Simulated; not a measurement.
# Zn4As3: what a guessed cell relaxes into, part 3 of 4

Aim: relax a trial structure of Zn4As3 and see where it ends.

DFT PBE, scalar-relativistic, plane waves, PAW. The steps go on from the part before.

## (4) Changing settings: mp_grid.grid [5, 5, 5], occupations.method cold, occupations.width 0.001, n_extra_bands 4

input.yaml reads:

```yaml
crystal:
  lattice:
    - [5.2231110008, 0.0, 0.0]
    - [0.0, 5.2231110008, 0.0]
    - [0.0, 0.0, 5.2231110008]
  atoms:
    - { symbol: Zn, position: [0.5, 0.0, 0.0] }
    - { symbol: Zn, position: [0.0, 0.5, 0.0] }
    - { symbol: Zn, position: [0.0, 0.0, 0.5] }
    - { symbol: Zn, position: [0.5, 0.5, 0.5] }
    - { symbol: As, position: [0.0, 0.5, 0.5] }
    - { symbol: As, position: [0.5, 0.0, 0.5] }
    - { symbol: As, position: [0.5, 0.5, 0.0] }
basis:
  ecutwfc: 420
kpoints:
  mp_grid: { grid: [5, 5, 5] }
hamiltonian:
  xc: pbe
scf:
  occupations: { method: cold, width: 0.001 }
  n_extra_bands: 4
output:
  forces: true
  eigenvalues: true
  stress: true
```

The run is started by

```bash
$ dft run input.yaml --threads 1 --pin off --max-ram 2048MiB --backend cpu --events-out ev --progress --plain --runs-dir out
```

Standard output, shortened:

```text
Warning: RAYON_NUM_THREADS=1 ignored (pool sized by the plan → 1); use --threads N
scf.n_extra_bands = 4 over 47 filled bands (N_el = 93.0): the run solves 51 bands
[...]
Pseudopotentials: kind: paw
Pseudopotential: Zn, paw, valence charge 12, recommended cutoff 420 eV (normal), Zn.paw
Pseudopotential: As, paw, valence charge 15, recommended cutoff 420 eV (normal), As.paw
Functional definition: PBE
[...]
Crystal: 7 atoms, lattice volume = 142.491 Å³
[...]
  atom   4  Zn     0.00000000    -0.00000000     0.00000000
  atom   5  As     0.00000000     0.00000000     0.00000000
  atom   6  As    -0.00000000     0.00000000     0.00000000
  atom   7  As     0.00000000    -0.00000000     0.00000000
[...]
--- Stress (GPa, compression-positive) ---
        0.579394       0.000000      -0.000000
        0.000000       0.579394       0.000000
       -0.000000       0.000000       0.579394
  P = ⅓ Tr σ = 0.5794 GPa (5.794 kbar)
--- Band table (eV; the first three rows and the last of 10) ---
[...]
```

Wall time 7.4 s (1 thread of Arm Neoverse V1, shared host); peak memory 0.39 GiB.

| run | ending | energy change | pressure (GPa) | gap (eV) | force (eV/Å) | cycles | time |
| --- | --- | --- | --- | --- | --- | --- | --- |
| step 3 | converged | 0 | 0.0 | 0.00 | 0.00 | - | 91 s |
| variant | converged | -8.7 meV/atom (σ→0) | 0.6 | 0.00 | 0.00 | 11 | 7.4 s |

Changing the k-point mesh, smearing and band count moves the energy by -8.7 meV/atom (σ→0 values), and the pressure goes from 0.0 to 0.6 GPa. More than one kind of setting changed, and this run alone doesn't tell their shares apart. These settings are too coarse to quote as the system's properties.

## (5) The kicked end on a coarse mesh

The end of the kicked run is made exact in the group found at a tolerance of 0.05 Å and reduced to its primitive cell.

input.yaml reads:

```yaml
crystal:
  lattice:
    - [5.1252973548, 0.0, 0.0]
    - [-1.2412010788, 5.0819310184, 0.0]
    - [-0.5220871259, -0.3546601023, 5.2501239391]
  atoms:
    - { symbol: Zn, position: [0.0888866693, 0.1000294052, 0.5526609788] }
    - { symbol: Zn, position: [0.5047126436, 0.9296810423, 0.0135341346] }
    - { symbol: Zn, position: [0.9263828121, 0.5062877995, 0.9514279054] }
    - { symbol: Zn, position: [0.4943503836, 0.4790661619, 0.5014441051] }
    - { symbol: As, position: [0.407982842, 0.4098010268, 0.9983179548] }
    - { symbol: As, position: [0.0028703232, 0.5931003006, 0.4644583255] }
    - { symbol: As, position: [0.574814326, 0.9820342638, 0.5181565957] }
basis:
  ecutwfc: 420
kpoints:
  mp_grid: { grid: [4, 4, 4] }
hamiltonian:
  xc: pbe
scf:
  occupations: { method: gaussian, width: 0.1 }
  lower_state_search: "off"
output:
  forces: true
  stress: true
  eigenvalues: true
```

The run is started by

```bash
$ dft run input.yaml --threads 1 --pin off --max-ram 2048MiB --backend cpu --events-out ev --progress --plain --runs-dir out
```

Standard output, shortened:

```text
[...]
SCF converged after 8 iterations
Free energy (F): -27843.734727 eV
[...]
E sigma→0 (E₀):  -27843.727502 eV
Entropy (-TS):   -0.014450 eV (-2.064 meV/atom)
Fermi energy:    9.304424 eV
[...]
--- Forces (eV/Å), atoms counted from 1 ---
  atom   1  Zn    -0.05372634    -0.07406675     0.20797503
  atom   2  Zn    -0.02414964     0.05741023     0.00516911
  atom   3  Zn     0.02099940     0.05231570     0.07459595
  atom   4  Zn     0.00639350     0.01439250    -0.05739547
  atom   5  As    -0.01257720    -0.15745325    -0.09037243
  atom   6  As    -0.08015351     0.12418711    -0.03537767
  atom   7  As     0.14321736    -0.01678501    -0.10458676
[...]
--- Stress (GPa, compression-positive) ---
        1.147051      -0.289077       0.137307
       -0.289077       0.295246      -0.280985
        0.137307      -0.280985      -0.524906
  P = ⅓ Tr σ = 0.3058 GPa (3.058 kbar)
--- Band table (eV; the first three rows and the last of 36) ---
[...]
```

Wall time 29 s (1 thread of Arm Neoverse V1, shared host); peak memory 0.46 GiB.

Read-out: pressure 0.3 GPa, largest force 0.23 eV/Å, gap on this mesh none (metal). A cheap, loose relaxation comes first.

## (6) A loose first relaxation (after the kick)

Edit input.yaml of step 5 so:

```diff
@@ -26 +26,6 @@
   eigenvalues: true
+relax:
+  adjacent_minimum: "off"
+  f_tol: 0.04
+  max_steps: 70
+  cell: { stress_tol: 0.4 }
```

The run is started by

```bash
$ dft run input.yaml --threads 1 --pin off --max-ram 2048MiB --backend cpu --events-out ev --progress --plain --runs-dir out
```

Standard output:

```text
Warning: RAYON_NUM_THREADS=1 ignored (pool sized by the plan → 1); use --threads N
[... 9 set-up lines as earlier in the session ...]
Crystal: 7 atoms, lattice volume = 136.747 Å³
Basis set: ecut = 420 eV, 2669 PW (Γ), exchange–correlation on 72×72×72 points (8 copies of the dense FFT grid, shifted against one another)
Bands: 56, of which v1, the nominal top of the filled ones, is band 47 counted from 1 (46 counted from 0)
Symmetry: 1 space group operations
Space group: P1 (ITA 1), of the structure as read, at distance tolerance 5.2e-5 Å
k-points: 36 of 64 (time reversal used)
[... 8 set-up lines as earlier in the session ...]
SCF iter   1: F=—  HF=-27843.736919 eV  |F-HF|=—  |Δ(HF+E_count)|=         —  Δρ=2.33e-3  dr2=9.87e-3  ethr=1.77e-3  ⟨swp⟩=6.8  Hψ=8278  notcnv=0  defer=3
preconditioner: auto → LDOS  [metal: Δε(μ)=0.014 eV  Ē_g=9.932 eV  σ=0.100 eV  W_gap=0.08  n_scr=36 (ndim 8)  ℏωp=25.2 eV  f_vac=0.032  D(μ)=2.88/eV (n_scr^D=18)  β→1.0]
SCF iter   2: F=—  HF=-27843.735355 eV  |F-HF|=—  |Δ(HF+E_count)|=   1.56e-3  Δρ=1.07e-3  dr2=1.87e-3  ethr=1.06e-5  ⟨swp⟩=2.0  Hψ=3449  notcnv=0  defer=7
SCF iter   3: F=—  HF=-27843.735145 eV  |F-HF|=—  |Δ(HF+E_count)|=   2.10e-4  Δρ=1.02e-3  dr2=9.67e-4  ethr=2.01e-6  ⟨swp⟩=2.0  Hψ=3392  notcnv=0  defer=7
SCF iter   4: F=—  HF=-27843.734778 eV  |F-HF|=—  |Δ(HF+E_count)|=   3.66e-4  Δρ=2.34e-4  dr2=1.40e-4  ethr=1.04e-6  ⟨swp⟩=2.0  Hψ=2802  notcnv=0  defer=7
SCF iter   5: F=—  HF=-27843.734738 eV  |F-HF|=—  |Δ(HF+E_count)|=   4.05e-5  Δρ=7.98e-5  dr2=1.37e-5  ethr=1.51e-7  ⟨swp⟩=2.2  Hψ=3006  notcnv=0  defer=7
SCF iter   6: F=—  HF=-27843.734727 eV  |F-HF|=—  |Δ(HF+E_count)|=   1.07e-5  Δρ=2.59e-5  dr2=1.69e-6  ethr=1.47e-8  ⟨swp⟩=2.0  Hψ=2985  notcnv=0  defer=7
SCF iter   7: F=—  HF=-27843.734727 eV  |F-HF|=—  |Δ(HF+E_count)|=   3.02e-7  Δρ=1.01e-5  dr2=1.63e-7  ethr=1.82e-9  ⟨swp⟩=2.0  Hψ=2954  notcnv=0  defer=7
SCF iter   8: F=-27843.734727 eV  HF=-27843.734727 eV  |F-HF|=3.67e-8  |Δ(HF+E_count)|=   3.22e-8  Δρ=5.06e-6  dr2=3.59e-8  ethr=1.08e-10  ⟨swp⟩=8.4  Hψ=8590  notcnv=0
SCF 1 converged in 8 iterations: F = -27843.734727 eV  dr2 = 3.59e-8
relax step   1: F+E_penalty+E_count = -27843.73472688 eV  Δ(F+E_penalty+E_count) = +0.000e0 eV  max|allowed force component| = 2.080e-1 eV/Å  Δτ_max = 0.0000 Å  P = +0.306 GPa  Ω = 136.747 Å³  (8 SCF iters, dr2 threshold 1.00e-7 eV, accepted)
Crystal: 7 atoms, lattice volume = 137.181 Å³
Basis set: ecut = 420 eV, 2679 PW (Γ), exchange–correlation on 72×72×72 points (8 copies of the dense FFT grid, shifted against one another)
[... 2 set-up lines as earlier in the session ...]
iter 1 solved again at ethr=9.65e-6 eV; its pass at ethr=3.10e-3 eV (dr2=8.98e-3 eV) is discarded
SCF iter   1: F=—  HF=-27843.782152 eV  |F-HF|=—  |Δ(HF+E_count)|=         —  Δρ=3.31e-3  dr2=9.08e-3  ethr=9.65e-6  ⟨swp⟩=1.8  Hψ=9243  notcnv=0
preconditioner: auto → LDOS  [metal: Δε(μ)=0.014 eV  Ē_g=9.921 eV  σ=0.100 eV  W_gap=0.08  n_scr=36 (ndim 8)  ℏωp=25.2 eV  f_vac=0.034  D(μ)=2.82/eV (n_scr^D=18)  β→1.0]
SCF iter   2: F=—  HF=-27843.781024 eV  |F-HF|=—  |Δ(HF+E_count)|=   1.13e-3  Δρ=1.35e-3  dr2=3.32e-3  ethr=9.65e-6  ⟨swp⟩=2.0  Hψ=3799  notcnv=0
SCF iter   3: F=—  HF=-27843.779991 eV  |F-HF|=—  |Δ(HF+E_count)|=   1.03e-3  Δρ=5.47e-4  dr2=3.75e-4  ethr=3.57e-6  ⟨swp⟩=2.0  Hψ=3442  notcnv=0
SCF iter   4: F=—  HF=-27843.779859 eV  |F-HF|=—  |Δ(HF+E_count)|=   1.32e-4  Δρ=2.65e-4  dr2=6.11e-5  ethr=4.03e-7  ⟨swp⟩=2.0  Hψ=3062  notcnv=0
SCF iter   5: F=—  HF=-27843.779834 eV  |F-HF|=—  |Δ(HF+E_count)|=   2.51e-5  Δρ=4.72e-5  dr2=2.81e-6  ethr=6.57e-8  ⟨swp⟩=2.0  Hψ=3038  notcnv=0
SCF iter   6: F=-27843.779834 eV  HF=-27843.779834 eV  |F-HF|=1.04e-7  |Δ(HF+E_count)|=   5.88e-7  Δρ=1.80e-5  dr2=4.16e-7  ethr=7.53e-10  ⟨swp⟩=5.5  Hψ=8523  notcnv=0
SCF 2 converged in 6 iterations: F = -27843.779834 eV  dr2 = 4.16e-7
relax step   2: F+E_penalty+E_count = -27843.77983433 eV  Δ(F+E_penalty+E_count) = -4.511e-2 eV  max|allowed force component| = 2.009e-1 eV/Å  Δτ_max = 0.0713 Å  P = -0.006 GPa  Ω = 137.181 Å³  energy of the carried Pulay correction = -1.669e-4 eV  (6 SCF iters, dr2 threshold 7.00e-7 eV, accepted)
Crystal: 7 atoms, lattice volume = 136.650 Å³
Basis set: ecut = 420 eV, 2675 PW (Γ), exchange–correlation on 72×72×72 points (8 copies of the dense FFT grid, shifted against one another)
iter 1 solved again at ethr=6.51e-5 eV; its pass at ethr=3.10e-3 eV (dr2=6.05e-2 eV) is discarded
SCF iter   1: F=—  HF=-27843.862392 eV  |F-HF|=—  |Δ(HF+E_count)|=         —  Δρ=8.49e-3  dr2=6.15e-2  ethr=6.51e-5  ⟨swp⟩=1.5  Hψ=10545  notcnv=0
preconditioner: auto → LDOS  [metal: Δε(μ)=0.021 eV  Ē_g=9.960 eV  σ=0.100 eV  W_gap=0.12  n_scr=36 (ndim 8)  ℏωp=25.2 eV  f_vac=0.034  D(μ)=2.31/eV (n_scr^D=12)  β→1.0]
SCF iter   2: F=—  HF=-27843.854989 eV  |F-HF|=—  |Δ(HF+E_count)|=   7.40e-3  Δρ=3.52e-3  dr2=2.07e-2  ethr=6.51e-5  ⟨swp⟩=2.3  Hψ=3970  notcnv=0
SCF iter   3: F=—  HF=-27843.848559 eV  |F-HF|=—  |Δ(HF+E_count)|=   6.43e-3  Δρ=1.56e-3  dr2=2.75e-3  ethr=2.23e-5  ⟨swp⟩=2.0  Hψ=3671  notcnv=0
SCF iter   4: F=—  HF=-27843.847687 eV  |F-HF|=—  |Δ(HF+E_count)|=   8.72e-4  Δρ=6.91e-4  dr2=4.37e-4  ethr=2.96e-6  ⟨swp⟩=2.0  Hψ=3071  notcnv=0
SCF iter   5: F=—  HF=-27843.847529 eV  |F-HF|=—  |Δ(HF+E_count)|=   1.59e-4  Δρ=1.38e-4  dr2=3.05e-5  ethr=4.70e-7  ⟨swp⟩=2.0  Hψ=3260  notcnv=0
SCF iter   6: F=—  HF=-27843.847528 eV  |F-HF|=—  |Δ(HF+E_count)|=   8.38e-7  Δρ=5.22e-5  dr2=3.61e-6  ethr=3.28e-8  ⟨swp⟩=2.0  Hψ=3002  notcnv=0
SCF iter   7: F=-27843.847528 eV  HF=-27843.847528 eV  |F-HF|=1.19e-7  |Δ(HF+E_count)|=   4.40e-7  Δρ=1.43e-5  dr2=2.26e-7  ethr=7.53e-10  ⟨swp⟩=8.3  Hψ=10493  notcnv=0
SCF 3 converged in 7 iterations: F = -27843.847528 eV  dr2 = 2.26e-7
relax step   3: F+E_penalty+E_count = -27843.84752815 eV  Δ(F+E_penalty+E_count) = -6.769e-2 eV  max|allowed force component| = 2.012e-1 eV/Å  Δτ_max = 0.1912 Å  P = +0.268 GPa  Ω = 136.650 Å³  energy of the carried Pulay correction = +3.712e-5 eV  (7 SCF iters, dr2 threshold 7.00e-7 eV, accepted)
[... 12 lines left out ...]
relax step   4: F+E_penalty+E_count = -27843.88524775 eV  Δ(F+E_penalty+E_count) = -3.772e-2 eV  max|allowed force component| = 1.243e-1 eV/Å  Δτ_max = 0.1229 Å  P = +0.065 GPa  Ω = 136.798 Å³  energy of the carried Pulay correction = -1.961e-5 eV  (7 SCF iters, dr2 threshold 7.00e-7 eV, accepted)
[... 12 lines left out ...]
relax step   5: F+E_penalty+E_count = -27843.90039378 eV  Δ(F+E_penalty+E_count) = -1.515e-2 eV  max|allowed force component| = 2.399e-1 eV/Å  Δτ_max = 0.1955 Å  P = -0.509 GPa  Ω = 136.788 Å³  energy of the carried Pulay correction = -1.596e-5 eV  (8 SCF iters, dr2 threshold 7.00e-7 eV, accepted)
[... 13 lines left out ...]
relax step   6: F+E_penalty+E_count = -27843.92092731 eV  Δ(F+E_penalty+E_count) = -2.053e-2 eV  max|allowed force component| = 9.574e-2 eV/Å  Δτ_max = 0.0814 Å  P = -0.275 GPa  Ω = 136.242 Å³  energy of the carried Pulay correction = +1.948e-4 eV  (8 SCF iters, dr2 threshold 7.00e-7 eV, accepted)
Crystal: 7 atoms, lattice volume = 135.080 Å³
Basis set: ecut = 420 eV, 2649 PW (Γ), exchange–correlation on 72×72×72 points (8 copies of the dense FFT grid, shifted against one another)
iter 1 solved again at ethr=1.63e-5 eV; its pass at ethr=3.10e-3 eV (dr2=1.52e-2 eV) is discarded
SCF iter   1: F=—  HF=-27843.934912 eV  |F-HF|=—  |Δ(HF+E_count)|=         —  Δρ=4.24e-3  dr2=1.53e-2  ethr=1.63e-5  ⟨swp⟩=2.0  Hψ=10782  notcnv=0
preconditioner: auto → Resta (q_TF=auto, 2.564 Å⁻¹)  ε∞=7.5  [insulator: Δε(μ)=0.168 eV  Ē_g=9.983 eV  σ=0.100 eV  W_gap=0.59  n_scr=32 (ndim 8)  ℏωp=25.4 eV  f_vac=0.029  D(μ)=0.74/eV (n_scr^D=0)  ε∞_Penn≈7.5]
SCF iter   2: F=—  HF=-27843.931342 eV  |F-HF|=—  |Δ(HF+E_count)|=   3.57e-3  Δρ=2.22e-3  dr2=4.12e-3  ethr=1.63e-5  ⟨swp⟩=1.8  Hψ=2719  notcnv=0
SCF iter   3: F=—  HF=-27843.930710 eV  |F-HF|=—  |Δ(HF+E_count)|=   6.32e-4  Δρ=4.74e-4  dr2=2.18e-4  ethr=4.43e-6  ⟨swp⟩=2.0  Hψ=3673  notcnv=0
SCF iter   4: F=—  HF=-27843.930675 eV  |F-HF|=—  |Δ(HF+E_count)|=   3.51e-5  Δρ=2.87e-4  dr2=8.42e-5  ethr=2.35e-7  ⟨swp⟩=2.5  Hψ=3733  notcnv=0
SCF iter   5: F=—  HF=-27843.930657 eV  |F-HF|=—  |Δ(HF+E_count)|=   1.76e-5  Δρ=8.20e-5  dr2=9.75e-6  ethr=9.05e-8  ⟨swp⟩=2.0  Hψ=3005  notcnv=0
SCF iter   6: F=—  HF=-27843.930655 eV  |F-HF|=—  |Δ(HF+E_count)|=   2.34e-6  Δρ=3.43e-5  dr2=1.52e-6  ethr=1.05e-8  ⟨swp⟩=2.0  Hψ=3692  notcnv=0
SCF iter   7: F=-27843.930655 eV  HF=-27843.930655 eV  |F-HF|=2.18e-7  |Δ(HF+E_count)|=   2.57e-7  Δρ=1.46e-5  dr2=2.56e-7  ethr=7.53e-10  ⟨swp⟩=7.0  Hψ=10144  notcnv=0
SCF 7 converged in 7 iterations: F = -27843.930655 eV  dr2 = 2.56e-7
relax step   7: F+E_penalty+E_count = -27843.93065509 eV  Δ(F+E_penalty+E_count) = -9.728e-3 eV  max|allowed force component| = 7.340e-2 eV/Å  Δτ_max = 0.0786 Å  P = +0.158 GPa  Ω = 135.080 Å³  energy of the carried Pulay correction = +6.451e-4 eV  (7 SCF iters, dr2 threshold 7.00e-7 eV, accepted)
Crystal: 7 atoms, lattice volume = 134.521 Å³
iter 1 solved again at ethr=1.92e-5 eV; its pass at ethr=3.10e-3 eV (dr2=1.78e-2 eV) is discarded
SCF iter   1: F=—  HF=-27843.942136 eV  |F-HF|=—  |Δ(HF+E_count)|=         —  Δρ=4.46e-3  dr2=1.81e-2  ethr=1.92e-5  ⟨swp⟩=2.0  Hψ=10896  notcnv=0
preconditioner: auto → LDOS  [metal: Δε(μ)=0.086 eV  Ē_g=9.995 eV  σ=0.100 eV  W_gap=0.42  n_scr=32 (ndim 8)  ℏωp=25.4 eV  f_vac=0.028  D(μ)=1.36/eV (n_scr^D=6)  β→1.0]
SCF iter   2: F=—  HF=-27843.940710 eV  |F-HF|=—  |Δ(HF+E_count)|=   1.43e-3  Δρ=2.06e-3  dr2=9.54e-3  ethr=1.92e-5  ⟨swp⟩=2.0  Hψ=4032  notcnv=0
SCF iter   3: F=—  HF=-27843.937746 eV  |F-HF|=—  |Δ(HF+E_count)|=   2.96e-3  Δρ=7.47e-4  dr2=9.08e-4  ethr=1.03e-5  ⟨swp⟩=2.0  Hψ=3131  notcnv=0
SCF iter   4: F=—  HF=-27843.937507 eV  |F-HF|=—  |Δ(HF+E_count)|=   2.39e-4  Δρ=2.94e-4  dr2=8.65e-5  ethr=9.76e-7  ⟨swp⟩=2.0  Hψ=3051  notcnv=0
SCF iter   5: F=—  HF=-27843.937480 eV  |F-HF|=—  |Δ(HF+E_count)|=   2.67e-5  Δρ=6.71e-5  dr2=7.14e-6  ethr=9.30e-8  ⟨swp⟩=2.1  Hψ=3159  notcnv=0
SCF iter   6: F=—  HF=-27843.937480 eV  |F-HF|=—  |Δ(HF+E_count)|=   4.25e-7  Δρ=2.55e-5  dr2=9.11e-7  ethr=7.67e-9  ⟨swp⟩=2.0  Hψ=3088  notcnv=0
```

Run time: 4.7 min. Hardware: 1 thread of Arm Neoverse V1, shared host.


(Continued in part 4 of 4.)
